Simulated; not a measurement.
# Er5Br: what a guessed cell relaxes into, part 3 of 3

Where does this trial cell of Er5Br go when cell and atoms are let free?

DFT PBE, scalar-relativistic, plane waves, PAW; 4f electrons in the core of a trivalent norm-conserving potential. The steps go on from the part before.

## (4) Relaxation on the finer mesh

The end of the coarse run is made exact in the group found at a tolerance of 0.06 Å and reduced to its primitive cell.

input.yaml

```yaml
crystal:
  lattice:
    - [0.0, 4.6142941473, 4.6142941473]
    - [4.6142941473, 0.0, 4.6142941473]
    - [4.6142941473, 4.6142941473, 0.0]
  atoms:
    - { symbol: Er, position: [0.6224878084, 0.6224878084, 0.6224878084] }
    - { symbol: Er, position: [0.1325365749, 0.6224878084, 0.6224878084] }
    - { symbol: Er, position: [0.6224878084, 0.6224878084, 0.1325365749] }
    - { symbol: Er, position: [0.6224878084, 0.1325365749, 0.6224878084] }
    - { symbol: Er, position: [0.25, 0.25, 0.25] }
    - { symbol: Br, position: [0.0, 0.0, 0.0] }
basis:
  ecutwfc: 770
kpoints:
  mp_grid: { grid: [8, 8, 8] }
hamiltonian:
  xc: pbe
  pseudopotentials:
    kind: paw
    paw: { Er: "pseudopotentials/pbe/nc/lanthanide_3plus/Er.nc.paw" }
scf:
  occupations: { method: gaussian, width: 0.1 }
output:
  forces: true
  stress: true
  eigenvalues: true
relax:
  adjacent_minimum: "off"
  f_tol: 0.01
  max_steps: 80
  cell: { stress_tol: 0.05 }
```

Started as:

```bash
dft run input.yaml --threads 1 --pin off --max-ram 2560MiB --backend cpu --events-out ev --progress --plain --runs-dir out
```

Standard output:

```text
Warning: RAYON_NUM_THREADS=1 ignored (pool sized by the plan → 1); use --threads N
Er: read from a norm-conserving record beside PAW files; such a site has no one-centre terms, and under a hybrid no exact exchange with its core (scaled_semilocal), whatever hamiltonian.pseudopotentials.frozen_core_exchange says
Engine: dft, x86_64-unknown-linux-gnu
Pseudopotentials: kind: paw
Pseudopotential: Er, nc, valence charge 11, recommended cutoff 761.918815 eV (normal), <dir>
Pseudopotential: Br, paw, valence charge 7, recommended cutoff 420 eV (normal), Br.paw
Functional definition: PBE
  parameter kappa = 0.804
  parameter beta = 0.06672455060314922
  exchange = pbe_x(kappa = kappa, mu = beta*pi^2/3)
  correlation = pbe_c(beta = beta)
Crystal: 6 atoms, lattice volume = 196.492 Å³
Basis set: ecut = 770 eV, 9505 PW (Γ), exchange–correlation on 120×120×120 points (8 copies of the dense FFT grid, shifted against one another)
Bands: 38, of which v1, the nominal top of the filled ones, is band 31 counted from 1 (30 counted from 0)
Symmetry: 24 space group operations
Space group: F-43m (ITA 216), of the structure as read, at distance tolerance 5.8e-5 Å
k-points: 29 of 512 (time reversal used)
Non-local potential: Er, projectors of the file, l = 0: 2, l = 1: 2, l = 2: 2, l = 3: 1
Non-local potential: Br, projectors of the file, l = 0: 2, l = 1: 2, l = 2: 2
PAW form: soft (Blöchl's): semilocal exchange-correlation on the pseudo side does not see the compensation charge
PAW one-centre angular grid: Br, 110 points (default); XC on 64 Gauss nodes
Initial density: superposition of atomic densities (chi_scale 0.1, normalization cell, long waves kept (reshape's long-wave potential 0.01 eV rms))
Initial wavefunctions: pseudopotential atomic-orbital guess
Functional: x = pbe(κ = 0.804, μ = 0.2195149727645171), c = pbe(β = 0.06672455060314922)
SCF iter   1: F=—  HF=-8933.457876 eV  |F-HF|=—  |Δ(HF+E_count)|=         —  Δρ=8.91e-2  dr2=6.92e1  ethr=3.10e-3  ⟨swp⟩=10.2  Hψ=6162  notcnv=0
preconditioner: auto → Kerker (q_TF=auto, 2.251 Å⁻¹)  [metal: Δε(μ)=0.004 eV  Ē_g=3.139 eV  σ=0.100 eV  W_gap=0.02  n_scr=26 (ndim 8)  ℏωp=12.4 eV  f_vac=0.000  D(μ)=12.34/eV (n_scr^D=136)]
SCF iter   2: F=—  HF=-8924.601808 eV  |F-HF|=—  |Δ(HF+E_count)|=    8.86e0  Δρ=2.20e-2  dr2=4.27e0  ethr=3.10e-3  ⟨swp⟩=5.2  Hψ=2907  notcnv=0  defer=11
SCF iter   3: F=—  HF=-8923.865911 eV  |F-HF|=—  |Δ(HF+E_count)|=   7.36e-1  Δρ=1.24e-2  dr2=1.22e0  ethr=3.10e-3  ⟨swp⟩=3.8  Hψ=1627  notcnv=0  defer=12
SCF iter   4: F=—  HF=-8923.555438 eV  |F-HF|=—  |Δ(HF+E_count)|=   3.10e-1  Δρ=3.90e-3  dr2=7.87e-2  ethr=1.98e-3  ⟨swp⟩=3.8  Hψ=1833  notcnv=0  defer=12
SCF iter   5: F=—  HF=-8923.540740 eV  |F-HF|=—  |Δ(HF+E_count)|=   1.47e-2  Δρ=1.22e-3  dr2=7.94e-3  ethr=1.27e-4  ⟨swp⟩=2.4  Hψ=1597  notcnv=0  defer=9
SCF iter   6: F=—  HF=-8923.540138 eV  |F-HF|=—  |Δ(HF+E_count)|=   6.02e-4  Δρ=4.20e-4  dr2=9.08e-4  ethr=1.28e-5  ⟨swp⟩=2.0  Hψ=1340  notcnv=0  defer=9
SCF iter   7: F=—  HF=-8923.540067 eV  |F-HF|=—  |Δ(HF+E_count)|=   7.12e-5  Δρ=8.17e-5  dr2=4.11e-5  ethr=1.47e-6  ⟨swp⟩=2.0  Hψ=1410  notcnv=0  defer=9
SCF iter   8: F=—  HF=-8923.539698 eV  |F-HF|=—  |Δ(HF+E_count)|=   3.68e-4  Δρ=2.60e-5  dr2=4.39e-6  ethr=6.63e-8  ⟨swp⟩=2.3  Hψ=1780  notcnv=0  defer=9
SCF iter   9: F=—  HF=-8923.539698 eV  |F-HF|=—  |Δ(HF+E_count)|=   8.60e-7  Δρ=9.90e-6  dr2=6.91e-7  ethr=7.09e-9  ⟨swp⟩=2.1  Hψ=1470  notcnv=0  defer=9
SCF iter  10: F=-8923.539697 eV  HF=-8923.539697 eV  |F-HF|=1.51e-9  |Δ(HF+E_count)|=   1.32e-7  Δρ=1.52e-6  dr2=5.52e-9  ethr=1.61e-10  ⟨swp⟩=13.6  Hψ=6811  notcnv=0
SCF 1 converged in 10 iterations: F = -8923.539697 eV  dr2 = 5.52e-9
relax step   1: F+E_penalty+E_count = -8923.53969744 eV  Δ(F+E_penalty+E_count) = +0.000e0 eV  max|allowed force component| = 8.214e-3 eV/Å  Δτ_max = 0.0000 Å  P = -0.004 GPa  Ω = 196.492 Å³  (10 SCF iters, dr2 threshold 1.00e-7 eV, accepted)
Initial density: handed on by an earlier stage of this run
Initial wavefunctions: pseudopotential atomic-orbital guess (no wavefunctions were taken with the density)
iter 1 solved again at ethr=1.52e-6 eV; its pass at ethr=3.10e-3 eV (dr2=9.41e-4 eV) is discarded
SCF iter   1: F=—  HF=-8923.540062 eV  |F-HF|=—  |Δ(HF+E_count)|=         —  Δρ=2.09e-6  dr2=1.13e-8  ethr=1.52e-6  ⟨swp⟩=3.8  Hψ=8408  notcnv=0
eigensolver tolerance schedule: the retry pair's looser diagonalisation over-reported the residual by 83079.31 of it (diagonalisation noise at an unbounded share of the residual, at the tolerance the schedule requests for it); recorded, not acted on — ethr = c·dr2/N_el stays at c = 1.0e-1
preconditioner: auto → Kerker (q_TF=auto, 2.251 Å⁻¹)  [metal: Δε(μ)=0.005 eV  Ē_g=2.926 eV  σ=0.100 eV  W_gap=0.03  n_scr=26 (ndim 8)  ℏωp=11.8 eV  f_vac=0.000  D(μ)=15.57/eV (n_scr^D=168)]
SCF iter   2: F=—  HF=-8923.539697 eV  |F-HF|=—  |Δ(HF+E_count)|=   3.64e-4  Δρ=1.06e-6  dr2=2.00e-9  ethr=1.83e-11  ⟨swp⟩=5.2  Hψ=3995  notcnv=0
SCF iter   3: F=—  HF=-8923.539697 eV  |F-HF|=—  |Δ(HF+E_count)|=  9.64e-11  Δρ=6.20e-7  dr2=7.45e-10  ethr=3.22e-12  ⟨swp⟩=1.7  Hψ=1217  notcnv=0
SCF iter   4: F=-8923.539697 eV  HF=-8923.539697 eV  |F-HF|=2.00e-11  |Δ(HF+E_count)|=  1.76e-10  Δρ=1.30e-7  dr2=4.01e-11  ethr=1.00e-12  ⟨swp⟩=7.2  Hψ=5955  notcnv=0
SCF 2 converged in 4 iterations: F = -8923.539697 eV  dr2 = 4.01e-11
relax step   2: F+E_penalty+E_count = -8923.53969744 eV  Δ(F+E_penalty+E_count) = -1.995e-9 eV  max|allowed force component| = 8.233e-3 eV/Å  Δτ_max = 0.0000 Å  P = -0.004 GPa  Ω = 196.492 Å³  stress off target by 4.21e-3 GPa  SCF on the basis re-selected at this cell (its energy is not comparable with the rows above)  (4 SCF iters)
basis re-selected at this cell: Δ(F+E_penalty+E_count) = -1.995e-9 eV, ΔP = -0.000 GPa vs the last step (what re-selecting the basis moved, of the pressure what is left beyond the Pulay correction that the steps carried, after the strain that the cell walked since its last selection, with what the two solves' SCF thresholds leave and, on support functions, any second-order correction that the steps lacked; it is no measure of the basis error at this ecutwfc). This SCF's stress stands 4.21e-3 GPa from its target on what of the cell is left free (relax.cell.stress_tol is 5.00e-2 GPa) and its largest allowed force component is 8.23e-3 eV/Å (relax.f_tol is 1.00e-2 eV/Å): within both
SCF converged after 4 iterations
Free energy (F): -8923.539697 eV
Harris-Foulkes:  -8923.539697 eV  (|F-HF|=2.00e-11)
Internal energy: -8923.461869 eV  (E = F + TS)
E sigma→0 (E₀):  -8923.500783 eV
Entropy (-TS):   -0.077829 eV (-12.971 meV/atom)
Fermi energy:    8.745472 eV
--- Per-component energies (eV) ---
  E_band       = -796.540217
  E_kinetic    = 1644.080408
  E_local      = -3490.992090  (includes V_loc(G=0)·N_el)
  E_nonlocal   = 41.661842
  E_hartree    = 1077.564389
  E_xc         = -1826.708744
  E_vxc        = -1134.358318  (∫ρ·V_xc dr)
  E_paw        = -2247.081481  (= ΣΔE_a)
  E_vpaw       = -12.060914  (= ΣTr[D̂ρ^β])
  E_aug_tail   = 0.000000  (compensation charges beyond the density's cutoff)
  E_ewald      = -4121.986192
  E_smearing   = -0.077829  (= −TS)
  E_closure    = 0.000000  (closes the sum)
  Σ components = -8923.539697   (vs F -8923.539697, Δ=0.00e0)
--- Forces (eV/Å), atoms counted from 1 ---
  atom   1  Er     0.00823281     0.00823281     0.00823281
  atom   2  Er     0.00823281    -0.00823281    -0.00823281
  atom   3  Er    -0.00823281    -0.00823281     0.00823281
  atom   4  Er    -0.00823281     0.00823281    -0.00823281
  atom   5  Er     0.00000000    -0.00000000    -0.00000000
  atom   6  Br     0.00000000    -0.00000000     0.00000000
  max |Σ_I F_I| component: 1.72e-16 eV/Å
--- Stress (GPa, compression-positive) ---
       -0.004213      -0.000000       0.000000
       -0.000000      -0.004213      -0.000000
        0.000000      -0.000000      -0.004213
  P = ⅓ Tr σ = -0.0042 GPa (-0.042 kbar)
--- Band table (eV; the first three rows and the last of 29) ---
  k-point 0: bands = ["-42.9283", "-42.4073", "-42.3329", "-42.3329", "-42.3329", "-16.8264", "-16.6811", "-16.6811", "-16.6811", "-16.4386", "-16.4386", "-16.4386", "-16.3461", "-16.3461", "-16.0113", "-16.0113", "-16.0113", "-15.8270", "-15.8270", "-15.8270", "-6.9479", "3.9554", "4.5086", "4.5086", "4.5086", "6.5874", "7.2882", "7.2882", "7.2882", "8.6698", "8.6698", "8.6698", "8.9662", "8.9662", "9.8618", "9.8618", "10.5293", "10.5293"]
  k-point 1: bands = ["-42.9283", "-42.4053", "-42.3349", "-42.3329", "-42.3329", "-16.8050", "-16.6807", "-16.6807", "-16.6783", "-16.4348", "-16.4303", "-16.4303", "-16.3399", "-16.3399", "-16.0232", "-16.0232", "-16.0113", "-15.8602", "-15.8315", "-15.8315", "-6.9464", "3.8948", "4.5160", "4.5160", "4.6867", "6.6644", "7.3269", "7.3312", "7.3312", "8.5424", "8.6667", "8.6667", "9.0130", "9.0130", "9.8847", "9.8847", "10.3265", "10.5357"]
  k-point 2: bands = ["-42.9283", "-42.4001", "-42.3402", "-42.3329", "-42.3329", "-16.7525", "-16.6800", "-16.6800", "-16.6697", "-16.4170", "-16.4114", "-16.4114", "-16.3175", "-16.3175", "-16.0592", "-16.0592", "-16.0113", "-15.9516", "-15.8410", "-15.8410", "-6.9430", "3.8259", "4.5333", "4.5333", "5.0954", "6.6935", "7.4394", "7.4394", "7.5669", "8.3102", "8.6725", "8.6725", "9.1485", "9.1485", "9.8567", "9.8919", "9.8919", "10.4140"]
  k-point 28: bands = ["-42.9283", "-42.3791", "-42.3614", "-42.3329", "-42.3329", "-16.6770", "-16.6760", "-16.6668", "-16.5188", "-16.4352", "-16.3635", "-16.3330", "-16.2514", "-16.2370", "-16.1784", "-16.1671", "-16.0765", "-16.0718", "-15.9076", "-15.9055", "-6.9354", "4.2000", "4.3094", "4.4000", "6.3668", "6.7933", "6.9115", "7.9003", "8.4346", "8.4786", "8.7023", "8.7685", "8.8069", "9.2481", "9.3259", "9.8336", "9.9793", "10.1729"]
--- Relaxed structure (1 steps of the walk, 1 accepted, 1 SCFs on fresh bases) ---
  F+E_penalty+E_count = -8923.53969744 eV   max|allowed force component| = 8.233e-3 eV/Å   (the final SCF, on the basis selected at the relaxed cell)
  cell:  # Å, volume = 196.4924 Å³
    - [0.0, 4.6142941473, 4.6142941473]
    - [4.6142941473, 0.0, 4.6142941473]
    - [4.6142941473, 4.6142941473, 0.0]
  atoms:
    - { symbol: Er, position: [0.622487808375, 0.622487808375, 0.622487808375] }
    - { symbol: Er, position: [0.13253657487500015, 0.622487808375, 0.622487808375] }
    - { symbol: Er, position: [0.622487808375, 0.622487808375, 0.13253657487500015] }
    - { symbol: Er, position: [0.622487808375, 0.13253657487500015, 0.622487808375] }
    - { symbol: Er, position: [0.24999999999999994, 0.24999999999999994, 0.24999999999999994] }
    - { symbol: Br, position: [0.0, 0.0, 0.0] }
```

Wall time 3.4 min (1 thread of Intel Xeon at 2.50GHz (Skylake/Cascade Lake), shared host); peak memory 0.78 GiB.

The steps of the relaxation:

| step | energy from step 1 (eV/cell) | largest force component (eV/Å) | pressure (GPa) | volume (Å³) |
| --- | --- | --- | --- | --- |
| 1 | 0.0000 | 0.0082 | 0.00 | 196.49 |
| 2 | 0.0000 | 0.0082 | 0.00 | 196.49 |

Step 1 is the start. Step 2 repeats the geometry before it on a plane-wave basis chosen anew for that cell, so its energy need not be comparable with the rows above.

Lengths and angles in the start's conventional setting:

|  | before | after | change |
| --- | --- | --- | --- |
| a (Å) | 9.229 | 9.229 | 0.0 % |
| b (Å) | 9.229 | 9.229 | 0.0 % |
| c (Å) | 9.229 | 9.229 | 0.0 % |
| volume (Å³/atom) | 32.75 | 32.75 | 0.0 % |
| shortest distance (Å) | 3.197 | 3.197 | 0.0 % |
| space group (0.01 Å) | F-43m | F-43m | same |

Forces and stress were held to the start's 24 operations: a distortion of lower symmetry was not tested.

## (5) Changed: occupations.method methfessel_paxton, occupations.width 0.2, ecutwfc left out

Edit input.yaml of step 4 so:

```diff
@@ -12,4 +12,2 @@
     - { symbol: Br, position: [0.0, 0.0, 0.0] }
-basis:
-  ecutwfc: 770
 kpoints:
@@ -22,11 +20,6 @@
 scf:
-  occupations: { method: gaussian, width: 0.1 }
+  occupations: { method: methfessel_paxton, width: 0.2 }
 output:
   forces: true
+  eigenvalues: true
   stress: true
-  eigenvalues: true
-relax:
-  adjacent_minimum: "off"
-  f_tol: 0.01
-  max_steps: 80
-  cell: { stress_tol: 0.05 }
```

Started as:

```bash
dft run input.yaml --threads 1 --pin off --max-ram 2560MiB --backend cpu --events-out ev --progress --plain --runs-dir out
```

Standard output (excerpt; [...] marks lines left out):

```text
Warning: RAYON_NUM_THREADS=1 ignored (pool sized by the plan → 1); use --threads N
Er: read from a norm-conserving record beside PAW files; such a site has no one-centre terms, and under a hybrid no exact exchange with its core (scaled_semilocal), whatever hamiltonian.pseudopotentials.frozen_core_exchange says
[...]
Pseudopotentials: kind: paw
Pseudopotential: Er, nc, valence charge 11, recommended cutoff 761.918815 eV (normal), <dir>
[...]
  atom   3  Er    -0.00758312    -0.00758312     0.00758312
  atom   4  Er    -0.00758312     0.00758312    -0.00758312
  atom   5  Er     0.00000000    -0.00000000     0.00000000
  atom   6  Br     0.00000000    -0.00000000    -0.00000000
[...]
--- Stress (GPa, compression-positive) ---
       -0.010273       0.000000       0.000000
        0.000000      -0.010273      -0.000000
        0.000000      -0.000000      -0.010273
  P = ⅓ Tr σ = -0.0103 GPa (-0.103 kbar)
--- Band table (eV; the first three rows and the last of 29) ---
[...]
```

Wall time 90 s (1 thread of Intel Xeon at 2.50GHz (Skylake/Cascade Lake), shared host); peak memory 0.72 GiB.

```csv
run,ending,energy change,pressure (GPa),gap (eV),force (eV/Å),cycles,time
step 4,converged,0,0.0,0.00,0.01,-,3.4 min
variant,converged,-1.8 meV/atom (σ→0),0.0,0.00,0.01,10,90 s
```

Changing the smearing and cutoff moves the energy by -1.8 meV/atom (σ→0 values). More than one kind of setting changed, and this run alone doesn't tell their shares apart.

## (6) Results

This closing draws on all 3 parts. Changes of volume or cell count from the first structure of part 1.

```
                              quantity                                                                      value
symmetry at the end (tolerance 0.05 Å)                                                space group F-43m (No. 216)
                     conventional cell  a = 9.229 Å, b = 9.229 Å, c = 9.229 Å, α = 90.00°, β = 90.00°, γ = 90.00°
                                volume                                                              32.75 Å³/atom
              energy over the elements                                                              +0.28 eV/atom
                       gap on the mesh                                                               none (metal)
```

What this shows: The space group F-43m (No. 216) is kept, and the volume per atom grows by 24.6 % from the first guess. The formation energy is positive, so the separate elements lie lower. No finished test with a distortion of lower symmetry is shown, so the end may be a saddle point. The runs treat Er without spin-orbit coupling. The lanthanide's 4f electrons sit in the core of its potential, so it is trivalent by construction and shows no f bands or moments.

